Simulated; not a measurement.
# SiH4O2 (SMILES O[SiH2]O): CAM-B3LYP/def2-SVPD

What is the electronic atomisation energy of SiH4O2 at CAM-B3LYP/def2-SVPD? 

The results are computed with an electronic-structure code.

38 further runs of the same task are left out: 38 set aside as unsound or not needed.

### Step 1. The structure to begin with

SiH4O2 has 7 atoms, charge 0, and is taken as a singlet. SMILES: `O[SiH2]O`. Geometry: relaxed at PBE0-D4/def2-TZVP. This is one conformer, not always the lowest.

Bond lengths: O1–Si2 1.642 Å, Si2–O3 1.642 Å, O1–H4 0.958 Å, Si2–H5 1.481 Å, Si2–H6 1.481 Å, O3–H7 0.958 Å. Angles: O1–Si2–O3 113.5°, O1–Si2–H5 111.5°, O1–Si2–H6 103.9°, O3–Si2–H5 103.9°, O3–Si2–H6 111.5°, Si2–O1–H4 117.7°, Si2–O3–H7 117.7°, H5–Si2–H6 112.9°.

### Step 2. A single-point energy at CAM-B3LYP/def2-SVPD

File input.yaml:

```yaml
crystal:
  periodic: [false, false, false]
  atoms:
    - {symbol: O, position_ang: [-1.385150, -0.243860, -0.354380]}
    - {symbol: Si, position_ang: [0.051410, 0.422210, 0.079240]}
    - {symbol: O, position_ang: [1.274030, -0.668570, 0.183160]}
    - {symbol: H, position_ang: [-1.456660, -0.615580, -1.234790]}
    - {symbol: H, position_ang: [0.526670, 1.393040, -0.933360]}
    - {symbol: H, position_ang: [-0.229300, 1.048860, 1.391580]}
    - {symbol: H, position_ang: [1.219010, -1.336090, 0.868560]}
basis:
  gaussian: {orbitals: def2-SVPD}
hamiltonian: {xc: {name: CAM-B3LYP}}
accuracy: high
output: {orbitals: {seedname: orbitals}}
```

On the command line:

```sh
dft run input.yaml --threads 1 --pin off --max-ram 3480MiB --events-out events.jsonl --progress --plain --runs-dir runs
```

What it wrote:

```text
Warning: RAYON_NUM_THREADS=1 ignored (pool sized by the plan → 1); use --threads N
Functional definition: CAM-B3LYP
  name "CAM-B3LYP"
  parameter alpha = 0.19
  parameter beta = 0.46
  parameter omega = 0.33/bohr
  parameter ac = 0.81
  exchange = (1 - alpha - beta)*b88_x + beta*b88_x_sr(omega) + alpha*exact_x + beta*exact_x_lr(omega)
  correlation = (1 - ac)*vwn5_c + ac*lyp_c
1993 factors; integrals over basis functions are off by at most 3.4e-9 eV
492 factors; integrals over basis functions are off by at most 1.4e-9 eV
mean field evaluation 1: about -12025.5835 eV, gradient 6.5e1 eV
mean field evaluation 2: about -12019.5902 eV, gradient 8.8e1 eV
mean field evaluation 4: about -12032.6988 eV, gradient 3.8e-1 eV
mean field evaluation 8: about -12032.7703 eV, gradient 3.5e-2 eV
mean field evaluation 16: about -12032.7703 eV, gradient 2.8e-6 eV
mean field -12032.77029035 eV, -442.1961520658 hartree, gradient 8.8e-8 eV, S^2 0.000000; 0 other end points of the search recorded, 0 dependent functions left out
reference -12032.77030983 eV, -442.1961527815 hartree; 17, 17 occupied and 85, 85 virtual orbitals, 1993 factors
Total energy: -12032.77030983 eV, -442.1961527815 hartree
```

Wall time 4.5 s (1 thread of Intel Xeon 6975P-C (Granite Rapids), shared host); peak memory 0.38 GiB.

### Step 3. The H atom, same level

File in.yaml:

```yaml
crystal:
  periodic: [false, false, false]
  atoms:
    - {symbol: H, position_ang: [0.000000, 0.000000, 0.000000]}
basis:
  gaussian:
    orbitals: def2-SVPD
magnetization:
  spin_polarized: true
  initial_magnetization: 1
hamiltonian:
  xc: {name: CAM-B3LYP}
accuracy: high
```

Run the same way, it converges to -0.49790 Eh (log not shown).

### Step 4. The O atom at the same level

File input.yaml:

```yaml
crystal:
  periodic: [false, false, false]
  atoms:
    - {symbol: O, position_ang: [0.000000, 0.000000, 0.000000]}
basis:
  gaussian:
    orbitals: def2-SVPD
total_charge: 0
magnetization:
  spin_polarized: true
  initial_magnetization: 2
hamiltonian:
  xc: {name: CAM-B3LYP}
accuracy: high
```

Run the same way, it converges to -74.98620 Eh (log not shown).

### Step 5. The Si atom at the same level

File in.yaml:

```yaml
crystal:
  periodic: [false, false, false]
  atoms:
    - {symbol: Si, position_ang: [0.000000, 0.000000, 0.000000]}
basis:
  gaussian:
    orbitals: def2-SVPD
hamiltonian:
  xc: {name: CAM-B3LYP}
magnetization:
  spin_polarized: true
  initial_magnetization: 2
accuracy: high
```

Run the same way, it converges to -289.27934 Eh (log not shown).

### Step 6. What came out

At CAM-B3LYP/def2-SVPD:

```
                     quantity          value
       molecule: total energy  -442.19615 Eh
        molecule: HOMO energy      -10.40 eV
        molecule: LUMO energy        0.71 eV
      molecule: HOMO–LUMO gap       11.10 eV
         H atom: total energy    -0.49790 Eh
                 H atom: ⟨S²⟩          0.750
         O atom: total energy   -74.98620 Eh
                 O atom: ⟨S²⟩          2.004
        Si atom: total energy  -289.27934 Eh
                Si atom: ⟨S²⟩          2.004
electronic atomisation energy      25.928 eV
```

**Reading.** Taking the molecule apart into free atoms costs 25.93 eV (598 kcal/mol), before zero-point energy and without spin-orbit coupling.
